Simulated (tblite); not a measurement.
# CuPH4S (Cu(PH3)(SH)) at GFN1-xTB

Aim: a geometry optimisation of CuPH4S (Cu(PH3)(SH)). The job is set up through a Python script.

The calculation is run with tblite 0.8.0.

17 further runs of the same task are left out: 1 that didn't finish, 16 set aside as unsound or not needed.

### Step 1. The molecule

CuPH4S: 7 atoms, total charge 0, spin state singlet. As SMILES, `[PH3]->[Cu][SH]`. Geometry: a GFN2-xTB relaxation, a rough one for these elements and not checked as a minimum. This is one conformer, not always the lowest. The run starts from this shape.

Bond lengths: Cu1–P2 2.208 Å, Cu1–S6 2.200 Å, P2–H3 1.381 Å, P2–H4 1.380 Å, P2–H5 1.383 Å, S6–H7 1.323 Å. Angles: P2–Cu1–S6 177.8°, Cu1–P2–H3 121.0°, Cu1–P2–H4 121.5°, Cu1–P2–H5 121.1°, Cu1–S6–H7 96.9°, H3–P2–H4 95.7°, H3–P2–H5 95.5°, H4–P2–H5 95.7°.

### Step 2. A structure relaxation at GFN1-xTB

The input, molecule.xyz:

```xyz
7

Cu     0.142180     0.077140    -0.911030
P      0.163080     0.059150     1.296520
H     -0.802360     0.728060     2.022730
H      1.236310     0.551300     2.010870
H      0.061210    -1.126090     2.001050
S      0.203400     0.106540    -3.110160
H     -1.003810    -0.396110    -3.309980
```

The input, job.py:

```python
import json
import numpy as np
from tblite.interface import Calculator
from tblite.interface import symbols_to_numbers
from scipy.optimize import minimize

symbols = list(map(str, np.loadtxt("molecule.xyz", skiprows=2, usecols=0, dtype=str, ndmin=1)))
numbers = np.array(symbols_to_numbers(symbols))
positions = np.loadtxt("molecule.xyz", skiprows=2, usecols=(1, 2, 3), ndmin=2) / 0.529177210903

xtb = Calculator("GFN1-xTB", numbers, positions, charge=0, uhf=0)
xtb.set("verbosity", 0)
xtb.set("accuracy", 0.01)
last, frames, energies, grads = [None], [], [], []

def fun(x):
    xtb.update(x.reshape(-1, 3))
    last[0] = xtb.singlepoint(last[0])
    return float(last[0].get('energy')), last[0].get('gradient').ravel()

def show(x):
    e, g = fun(x)
    frames.append(x.reshape(-1, 3).tolist())
    energies.append(e)
    grads.append(g.reshape(-1, 3).tolist())
    print(f"{len(energies) - 1:4d} {e:16.9f} {np.abs(g).max():12.3e} {np.linalg.norm(g):12.3e}")

print("step      energy/Eh       max grad     grad norm")
show(positions.ravel())
opt = minimize(fun, positions.ravel(), jac=True, method="BFGS", callback=show, options={"gtol": 3e-05, "maxiter": 500})
print("converged:", opt.success, "-", opt.message)
fun(opt.x)
sp = last[0]
final = opt.x.reshape(-1, 3)
print("final geometry (angstrom)")
for s, p in zip(symbols, final * 0.529177210903):
    print(f"{s:<2} {p[0]:12.6f} {p[1]:12.6f} {p[2]:12.6f}")
print(f"total energy: {sp.get('energy') * 27.211386:.8f} eV")
eps = np.atleast_2d(sp.get("orbital-energies")) * 27.211386
occ = np.atleast_2d(sp.get("orbital-occupations"))
filled = occ.sum(axis=0) if eps.shape[0] == 1 else occ[0]
homo = np.nonzero(filled > 0.5)[0].max()
print(f"HOMO {eps[0, homo]:.4f} eV")
if homo + 1 < eps.shape[1]:
    print(f"LUMO {eps[0, homo + 1]:.4f} eV, gap {eps[0, homo + 1] - eps[0, homo]:.4f} eV")
mu = sp.get("dipole") * 2.541746
print(f"Dipole moment: {np.linalg.norm(mu):.4f} D, components " + " ".join(f"{c:.4f}" for c in mu))
q = sp.get("charges")
print("Charges:", " ".join(f"{s}{i + 1}={c:+.4f}" for i, (s, c) in enumerate(zip(symbols, q))))
out = {k: np.asarray(sp.get(k)).tolist() for k in ("energy", "gradient", "charges", "dipole", "orbital-energies", "orbital-occupations")}
out.update(symbols=symbols, positions=(positions * 0.529177210903).tolist(), final=final.tolist(), frames=frames, step_energies=energies, grads=grads, success=bool(opt.success))
json.dump(out, open("results.json", "w"))
```

Started as:

```console
$ python job.py
```

Log:

```text
step      energy/Eh       max grad     grad norm
   0    -13.019616059    2.500e-02    3.274e-02
   1    -13.020515256    1.750e-02    2.246e-02
   2    -13.021336336    5.456e-03    6.907e-03
   3    -13.021372769    3.640e-03    4.691e-03
   4    -13.021411096    1.408e-03    2.484e-03
   5    -13.021417905    1.374e-03    2.502e-03
   6    -13.021430358    1.300e-03    2.330e-03
   7    -13.021450525    1.140e-03    1.913e-03
   8    -13.021466285    1.014e-03    1.897e-03
   9    -13.021470308    7.907e-04    1.900e-03
  10    -13.021477680    8.924e-04    1.888e-03
  11    -13.021490489    9.991e-04    1.924e-03
  12    -13.021508768    9.238e-04    2.101e-03
  13    -13.021517559    9.669e-04    1.971e-03
  14    -13.021522516    9.973e-04    1.613e-03
  15    -13.021527963    9.444e-04    1.553e-03
  16    -13.021533275    8.463e-04    1.994e-03
  17    -13.021542249    1.435e-03    2.679e-03
  18    -13.021557524    2.074e-03    3.462e-03
  19    -13.021582282    2.598e-03    4.226e-03
  20    -13.021616952    2.635e-03    4.702e-03
  21    -13.021645350    1.747e-03    3.921e-03
  22    -13.021674106    1.418e-03    2.664e-03
  23    -13.021687809    1.449e-03    2.785e-03
  24    -13.021707941    1.564e-03    3.184e-03
  25    -13.021736546    1.326e-03    2.924e-03
  26    -13.021757176    1.708e-03    2.740e-03
  27    -13.021771584    1.541e-03    2.277e-03
  28    -13.021788716    1.107e-03    1.980e-03
  29    -13.021794001    6.038e-04    1.364e-03
  30    -13.021796236    4.665e-04    9.780e-04
  31    -13.021798244    4.162e-04    9.554e-04
  32    -13.021800158    5.849e-04    1.125e-03
  33    -13.021803488    7.426e-04    1.328e-03
  34    -13.021808923    7.683e-04    1.457e-03
  35    -13.021815207    6.565e-04    1.333e-03
  36    -13.021817350    6.097e-04    1.084e-03
  37    -13.021819746    4.680e-04    9.856e-04
  38    -13.021821729    5.656e-04    1.154e-03
  39    -13.021824887    6.112e-04    1.376e-03
  40    -13.021829432    7.701e-04    1.394e-03
  41    -13.021832523    5.372e-04    8.825e-04
  42    -13.021833590    1.807e-04    2.718e-04
  43    -13.021833727    4.724e-05    8.274e-05
  44    -13.021833738    4.902e-05    7.586e-05
  45    -13.021833749    4.694e-05    7.576e-05
  46    -13.021833768    4.255e-05    7.855e-05
  47    -13.021833801    4.269e-05    8.387e-05
  48    -13.021833852    3.980e-05    8.860e-05
  49    -13.021833894    3.678e-05    7.795e-05
  50    -13.021833907    2.533e-05    5.642e-05
converged: True - Optimization terminated successfully.
final geometry (angstrom)
Cu    -0.089065    -0.035240    -0.922198
P      0.116667     0.034825     1.321082
H     -0.748652     0.745836     2.119246
H      1.262368     0.564622     1.863168
H      0.111473    -1.096366     2.103359
S      0.242176     0.132672    -3.005445
H     -0.894958    -0.346359    -3.479213
total energy: -354.34214888 eV
HOMO -9.8756 eV
LUMO -6.6453 eV, gap 3.2303 eV
Dipole moment: 6.6156 D, components -1.1372 -0.5447 6.4943
Charges: Cu1=-0.0471 P2=+0.0235 H3=+0.0716 H4=+0.0761 H5=+0.0716 S6=-0.3193 H7=+0.1235
```

It took 1.2 s on 1 thread of Intel Xeon at 2.70GHz, shared host; peak memory 0.084 GiB.

Steps, from the record of the run:

```
step  energy from the first frame kept (eV)  largest force (eV/Å)
   0                                 0.0000                1.2859
   3                                -0.0478                0.1878
   6                                -0.0494                0.0769
   9                                -0.0505                0.0465
  12                                -0.0515                0.0566
  15                                -0.0520                0.0486
  18                                -0.0528                0.1096
  21                                -0.0552                0.1116
  24                                -0.0569                0.0826
  27                                -0.0587                0.0866
  30                                -0.0593                0.0281
  33                                -0.0595                0.0394
  36                                -0.0599                0.0334
  39                                -0.0601                0.0392
  42                                -0.0603                0.0097
  45                                -0.0603                0.0025
  48                                -0.0604                0.0033
  50                                -0.0604                0.0016
```

After the run. Bond lengths: Cu1–P2 2.254 Å, Cu1–S6 2.116 Å, P2–H3 1.375 Å, P2–H4 1.374 Å, P2–H5 1.375 Å, S6–H7 1.322 Å. Angles: P2–Cu1–S6 164.4°, Cu1–P2–H3 122.4°, Cu1–P2–H4 118.7°, Cu1–P2–H5 122.7°, Cu1–S6–H7 100.9°, H3–P2–H4 95.5°, H3–P2–H5 95.3°, H4–P2–H5 95.5°.

### Step 3. Summary of results

At GFN1-xTB:

| quantity | value |
| --- | --- |
| total energy at the end | -13.02183 Eh |
| dipole moment | 6.62 D |
| HOMO energy | -9.88 eV |
| LUMO energy | -6.65 eV |
| HOMO–LUMO gap | 3.23 eV |

**Reading.** At the final geometry: Bond lengths: Cu1–P2 2.254 Å, Cu1–S6 2.116 Å, P2–H3 1.375 Å, P2–H4 1.374 Å, P2–H5 1.375 Å, S6–H7 1.322 Å. Angles: P2–Cu1–S6 164.4°, Cu1–P2–H3 122.4°, Cu1–P2–H4 118.7°, Cu1–P2–H5 122.7°, Cu1–S6–H7 100.9°, H3–P2–H4 95.5°, H3–P2–H5 95.3°, H4–P2–H5 95.5°. The optimisation took 50 steps and changed the energy by -0.060 eV.
